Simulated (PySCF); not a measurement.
# C₃H₁₀FNSi₂: runs on many settings, part 2 of 3

PySCF 2.14.0. Atoms count from 0. The steps go on from the part before.

## 5. J couplings: LDA/STO-3G in chloroform

The job: settings as JSON, then the geometry in Å.

```
{"job": {"kind": "j", "xc": "LDA", "basis": "STO-3G", "solvent": "chloroform", "scf": {"damp": 0.1}}, "charge": 0, "multiplicity": 1}
F      3.088839    -1.567030     0.155069
C      2.536372    -0.300589     0.162630
Si     0.693351    -0.400436     0.672325
C     -0.464153    -1.069513    -0.674817
C     -1.822448    -0.380895    -0.500482
Si    -1.544582     1.426045     0.018528
N      0.016109     1.191279     0.745542
H      3.128943     0.282806     0.870284
H      2.692153     0.108229    -0.838100
H      0.612771    -1.125232     1.949445
H     -0.064214    -0.823361    -1.660522
H     -0.578875    -2.152999    -0.648607
H     -2.420013    -0.477593    -1.407082
H     -2.376395    -0.891337     0.288835
H     -2.515627     1.898764     1.008305
H     -1.446209     2.359073    -1.109536
H      0.456979     1.934819     1.257194
```

Level: LDA/STO-3G indirect spin-spin coupling, non-relativistic, IEF-PCM chloroform.

The program printed:

```text
damping 0.10 in the first 6 cycles
final grid: 133792 points
cycle   1  E = -838.8952652346  dE =  4.313e-01  |g| = 7.137e-01  |ddm| = 5.075e+00
cycle   2  E = -838.7790220248  dE =  1.162e-01  |g| = 9.867e-01  |ddm| = 2.373e+00
cycle   3  E = -838.7146621555  dE =  6.436e-02  |g| = 1.013e+00  |ddm| = 2.812e+00
cycle   4  E = -838.1298605023  dE =  5.848e-01  |g| = 1.800e+00  |ddm| = 3.914e+00
cycle   5  E = -838.0923414027  dE =  3.752e-02  |g| = 1.589e+00  |ddm| = 4.807e+00
cycle   6  E = -834.5109736824  dE =  3.581e+00  |g| = 3.017e+00  |ddm| = 7.124e+00
cycle   7  E = -816.6065386537  dE =  1.790e+01  |g| = 4.112e+00  |ddm| = 1.323e+01
cycle   8  E = -835.3333911075  dE = -1.873e+01  |g| = 2.139e+00  |ddm| = 1.305e+01
cycle   9  E = -838.4131160746  dE = -3.080e+00  |g| = 1.404e+00  |ddm| = 5.696e+00
cycle  10  E = -838.9169490272  dE = -5.038e-01  |g| = 5.994e-01  |ddm| = 2.504e+00
cycle  11  E = -839.0470129186  dE = -1.301e-01  |g| = 2.081e-01  |ddm| = 1.078e+00
cycle  12  E = -839.0577295904  dE = -1.072e-02  |g| = 1.319e-01  |ddm| = 2.658e-01
cycle  13  E = -839.0622079194  dE = -4.478e-03  |g| = 7.058e-02  |ddm| = 1.489e-01
cycle  14  E = -839.0641428033  dE = -1.935e-03  |g| = 1.425e-02  |ddm| = 1.244e-01
cycle  15  E = -839.0642175386  dE = -7.474e-05  |g| = 3.711e-03  |ddm| = 3.104e-02
cycle  16  E = -839.0642221609  dE = -4.622e-06  |g| = 8.848e-04  |ddm| = 6.363e-03
cycle  17  E = -839.0642224052  dE = -2.443e-07  |g| = 2.145e-04  |ddm| = 1.559e-03
cycle  18  E = -839.0642224210  dE = -1.581e-08  |g| = 3.169e-05  |ddm| = 3.693e-04
cycle  19  E = -839.0642224214  dE = -3.283e-10  |g| = 1.044e-05  |ddm| = 6.311e-05
converged SCF energy = -839.0642224214

Indirect spin-spin couplings (Hz)
  i      j    bonds     total        FC       PSO       DSO        SD
  0 F    1 C    1   -212.808  -219.708    -1.521     1.121     7.301
  0 F    2 Si   2      0.480    -5.684     6.900    -0.071    -0.665
  0 F    3 C    3      0.243     0.144     0.161     0.017    -0.079
  0 F    6 N    3     -0.199     0.543    -0.523     0.094    -0.314
  0 F    7 H    2     27.562    16.611    13.846    -0.495    -2.399
  0 F    8 H    2     27.277    16.353    13.784    -0.481    -2.380
  0 F    9 H    3      1.799     1.088     0.894     0.146    -0.329
  0 F   10 H    4      0.995     0.040     1.003     0.139    -0.187
  0 F   11 H    4      0.221    -0.020     0.137     0.149    -0.045
  0 F   16 H    4      0.731    -0.054     1.655    -0.865    -0.005
  1 C    2 Si   1    -32.720   -32.774     1.370    -0.136    -1.180
  1 C    3 C    2      0.782     0.778    -0.004     0.008         -
  1 C    4 C    3      0.792     0.825     0.014    -0.046         -
  1 C    5 Si   3     -1.239    -1.264    -0.014     0.030     0.010
  1 C    6 N    2     -1.535    -1.570     0.053    -0.011    -0.007
  1 C    7 H    1     94.421    93.702    -0.451     1.169         -
  1 C    8 H    1     96.820    96.100    -0.457     1.177         -
  1 C    9 H    2     11.335    11.375     0.034    -0.074         -
  1 C   10 H    3      0.706     0.534    -0.007     0.178         -
  1 C   11 H    3     -0.036     0.047     0.034    -0.117         -
  1 C   13 H    4     -0.232    -0.042     0.059    -0.249         -
  1 C   14 H    4      1.325     1.517     0.047    -0.239         -
  1 C   15 H    4     -0.479    -0.440     0.030    -0.069         -
  1 C   16 H    3     -0.331    -0.455     0.043     0.081         -
  2 Si   3 C    1    -33.301   -33.866     1.914    -0.131    -1.217
  2 Si   4 C    2      0.435     0.260     0.155    -0.031     0.051
  2 Si   5 Si   2      2.332     2.875    -0.512    -0.004    -0.026
  2 Si   6 N    1      6.923     9.544    -2.908     0.062     0.224
  2 Si   7 H    2      0.404     0.381     0.044     0.012    -0.034
  2 Si   8 H    2      1.190     1.135     0.058     0.017    -0.020
  2 Si   9 H    1   -165.368  -165.695     1.132    -0.471    -0.334
  2 Si  10 H    2      4.407     4.264     0.166    -0.023    -0.000
  2 Si  11 H    2      2.019     2.010     0.134     0.022    -0.147
  2 Si  12 H    3     -5.671    -5.845    -0.079     0.251     0.002
  2 Si  13 H    3      0.037    -0.069     0.068    -0.024     0.062
  2 Si  14 H    3     -1.905    -2.168     0.056     0.210    -0.004
  2 Si  15 H    3     -1.079    -1.373     0.075     0.203     0.017
  2 Si  16 H    2      0.308    -1.072     1.161     0.257    -0.037
  3 C    4 C    1     20.482    20.895    -0.657     0.243         -
  3 C    5 Si   2      0.482     0.285     0.166    -0.019     0.049
  3 C    6 N    2     -2.359    -2.379     0.031    -0.017     0.006
  3 C    7 H    3      2.480     2.761     0.060    -0.341         -
  3 C    8 H    3      0.239     0.143     0.006     0.091         -
  3 C    9 H    2      6.957     7.109     0.007    -0.159         -
  3 C   10 H    1     92.338    91.459    -0.200     1.079         -
  3 C   11 H    1     94.674    93.867    -0.221     1.028         -
  3 C   12 H    2     -2.922    -2.837    -0.022    -0.063         -
  3 C   13 H    2     -2.943    -2.894    -0.051     0.002         -
  3 C   14 H    3      1.391     1.707     0.037    -0.354         -
  3 C   15 H    3     -0.067     0.056     0.003    -0.126         -
  3 C   16 H    3      3.093     3.560     0.053    -0.520         -
  4 C    5 Si   1    -33.124   -33.433     1.744    -0.111    -1.323
  4 C    6 N    2     -1.984    -1.990     0.016    -0.016     0.005
  4 C    8 H    4     -0.158    -0.066     0.025    -0.116         -
  4 C    9 H    3     -0.283    -0.190     0.000    -0.093         -
  4 C   10 H    2     -3.109    -3.059    -0.053     0.004         -
  4 C   11 H    2     -2.872    -2.787    -0.024    -0.062         -
  4 C   12 H    1     94.442    93.661    -0.212     0.993         -
  4 C   13 H    1     90.618    89.769    -0.188     1.037         -
  4 C   14 H    2      3.512     3.679     0.021    -0.188         -
  4 C   15 H    2      4.314     4.483     0.024    -0.194         -
  4 C   16 H    3      3.131     3.595     0.064    -0.528         -
  5 Si   6 N    1      8.139    10.514    -2.697     0.055     0.268
  5 Si   7 H    4      0.204     0.086    -0.010     0.154    -0.026
  5 Si   8 H    4      0.152     0.065     0.023     0.061     0.003
  5 Si   9 H    3     -0.273    -0.549     0.069     0.182     0.025
  5 Si  10 H    3      0.053    -0.087     0.068     0.014     0.058
  5 Si  11 H    3     -5.400    -5.590    -0.075     0.270    -0.006
  5 Si  12 H    2      2.236     2.188     0.110     0.076    -0.139
  5 Si  13 H    2      4.474     4.242     0.192     0.030     0.010
  5 Si  14 H    1   -161.363  -161.809     1.105    -0.347    -0.311
  5 Si  15 H    1   -161.607  -162.026     1.089    -0.353    -0.316
  5 Si  16 H    2      0.491    -0.802     1.075     0.288    -0.070
  6 N    7 H    3      0.177     0.196    -0.001    -0.036     0.018
  6 N    8 H    3      0.139     0.168     0.004    -0.024    -0.009
  6 N    9 H    2     -1.731    -1.759    -0.056     0.073     0.011
  6 N   10 H    3      0.127     0.133    -0.023     0.008     0.010
  6 N   11 H    3     -1.390    -1.511    -0.040     0.152     0.009
  6 N   12 H    3     -1.094    -1.206    -0.043     0.148     0.007
  6 N   13 H    3      0.098     0.086    -0.033     0.034     0.011
  6 N   14 H    2     -1.563    -1.610    -0.037     0.071     0.012
  6 N   15 H    2     -3.147    -3.163    -0.067     0.065     0.018
  6 N   16 H    1    -40.863   -39.769    -0.498    -0.630     0.035
  7 H    8 H    2     -7.630    -6.388     0.493    -1.734         -
  7 H    9 H    3     -1.283    -1.074     0.034    -0.244         -
  7 H   10 H    4     -1.131    -0.262     0.173    -1.042         -
  7 H   11 H    4     -1.360    -0.169     0.219    -1.410         -
  7 H   12 H    5     -0.579     0.350     0.203    -1.132         -
  7 H   13 H    5     -0.909    -0.013     0.178    -1.074         -
  7 H   14 H    5     -0.772    -0.091     0.101    -0.782         -
  7 H   15 H    5     -0.406     0.039     0.069    -0.513         -
  7 H   16 H    4      0.843    -0.005    -0.131     0.979         -
  8 H    9 H    3      5.193     7.102     0.276    -2.185         -
  8 H   10 H    4      1.211    -0.006    -0.242     1.459         -
  8 H   11 H    4     -0.477    -0.004     0.108    -0.581         -
  8 H   12 H    5     -0.422    -0.027     0.115    -0.510         -
  8 H   13 H    5     -0.812     0.005     0.198    -1.015         -
  8 H   14 H    5     -0.942    -0.098     0.116    -0.961         -
  9 H   10 H    3      3.161     5.004     0.248    -2.091         -
  9 H   11 H    3     -0.131    -0.130    -0.059     0.058         -
  9 H   12 H    4     -0.835     0.291     0.243    -1.369         -
  9 H   13 H    4      0.419     0.050    -0.108     0.477         -
  9 H   14 H    4     -1.142    -0.673     0.025    -0.495         -
  9 H   15 H    4      1.725     3.164     0.156    -1.595         -
  9 H   16 H    3     -2.277    -1.387     0.098    -0.989         -
 10 H   11 H    2    -10.593    -9.487     0.521    -1.626         -
 10 H   12 H    3      4.465     4.196    -0.095     0.364         -
 10 H   13 H    3      7.664     9.542     0.515    -2.392         -
 10 H   14 H    4     -1.604    -0.127     0.207    -1.684         -
 10 H   15 H    4      0.273     0.041    -0.087     0.319         -
 10 H   16 H    4     -1.678    -0.196     0.186    -1.668         -
 11 H   12 H    3      0.275     0.774     0.124    -0.623         -
 11 H   13 H    3      4.466     4.190    -0.094     0.371         -
 11 H   14 H    4     -0.523     0.613     0.218    -1.354         -
 11 H   15 H    4     -0.930     0.229     0.244    -1.403         -
 11 H   16 H    4     -1.680     0.199     0.297    -2.176         -
 12 H   13 H    2    -10.853    -9.649     0.546    -1.749         -
 12 H   14 H    3     -0.945     0.116     0.134    -1.196         -
 12 H   15 H    3      0.351     0.418    -0.046    -0.020         -
 12 H   16 H    4     -1.754     0.105     0.291    -2.150         -
 13 H   14 H    3      1.700     1.490    -0.103     0.313         -
 13 H   15 H    3      2.871     4.763     0.245    -2.137         -
 13 H   16 H    4     -1.725    -0.163     0.207    -1.770         -
 14 H   15 H    2     30.348    32.233     0.069    -1.954         -
 14 H   16 H    3     -1.389    -0.852     0.049    -0.586         -
 15 H   16 H    3     -2.002    -1.183     0.098    -0.917         -
```

Wall time 4.7 s (1 thread of Intel Xeon Platinum 8488C, shared host); peak memory 0.6 GiB.

This basis has no tight s functions, so the Fermi-contact terms are rough.

A choice of the couplings up to four bonds, sorted by the number of bonds; isotopes 13C, 19F, 1H, 15N, 29Si:

```tsv
pair	bonds	J (Hz)	Fermi contact (Hz)	dihedral (°)
F0–C1	1	-212.8	-219.7	–
Si2–H9	1	-165.4	-165.7	–
Si5–H15	1	-161.6	-162.0	–
Si5–H14	1	-161.4	-161.8	–
C1–H8	1	96.8	96.1	–
C3–H11	1	94.7	93.9	–
C4–H12	1	94.4	93.7	–
C1–H7	1	94.4	93.7	–
C3–H10	1	92.3	91.5	–
H14–H15	2	30.3	32.2	–
F0–H7	2	27.6	16.6	–
F0–H8	2	27.3	16.4	–
C1–H9	2	11.3	11.4	–
H12–H13	2	-10.9	-9.6	–
H10–H11	2	-10.6	-9.5	–
H7–H8	2	-7.6	-6.4	–
C3–H9	2	7.0	7.1	–
Si5–H13	2	4.5	4.2	–
H10–H13	3	7.7	9.5	160
Si2–H12	3	-5.7	-5.8	162
Si5–H11	3	-5.4	-5.6	162
H8–H9	3	5.2	7.1	173
H11–H13	3	4.5	4.2	43
H10–H12	3	4.5	4.2	43
H9–H10	3	3.2	5.0	-155
C4–H16	3	3.1	3.6	-172
C3–H16	3	3.1	3.6	-170
H12–H16	4	-1.8	0.1	–
H9–H15	4	1.7	3.2	–
H13–H16	4	-1.7	-0.2	–
H11–H16	4	-1.7	0.2	–
H10–H16	4	-1.7	-0.2	–
H10–H14	4	-1.6	-0.1	–
H7–H11	4	-1.4	-0.2	–
C1–H14	4	1.3	1.5	–
H8–H10	4	1.2	0.0	–
```

The spin-dipole term was solved for some atoms only; pairs without it lack that part.

Quadrupole couplings from the field gradients of the same density:

```tsv
atom	isotope	eQq/h (MHz)	η
N6	14N	-7.698	0.20
```

Shifts (wB97X-D/ANO-RCC-VDZP, unscaled) and these couplings together give the proton spectrum at 400 MHz below.

¹H NMR δ 5.12 (m, 1H), 5.00 (m, 1H), 4.96 (m, 1H), 4.78 (ddq, J = 27.6, 7.6, 1.3 Hz, 1H), 4.57 (m, 1H), 1.45 (ddd, J = 10.6, 4.5, 1.4 Hz, 1H), 1.28 (dd, J = 10.9, 4.5 Hz, 1H), 1.06 (m, 1H), 0.90 (m, 1H), -0.29 (br s, 1H).

[end of part 2 of 3]
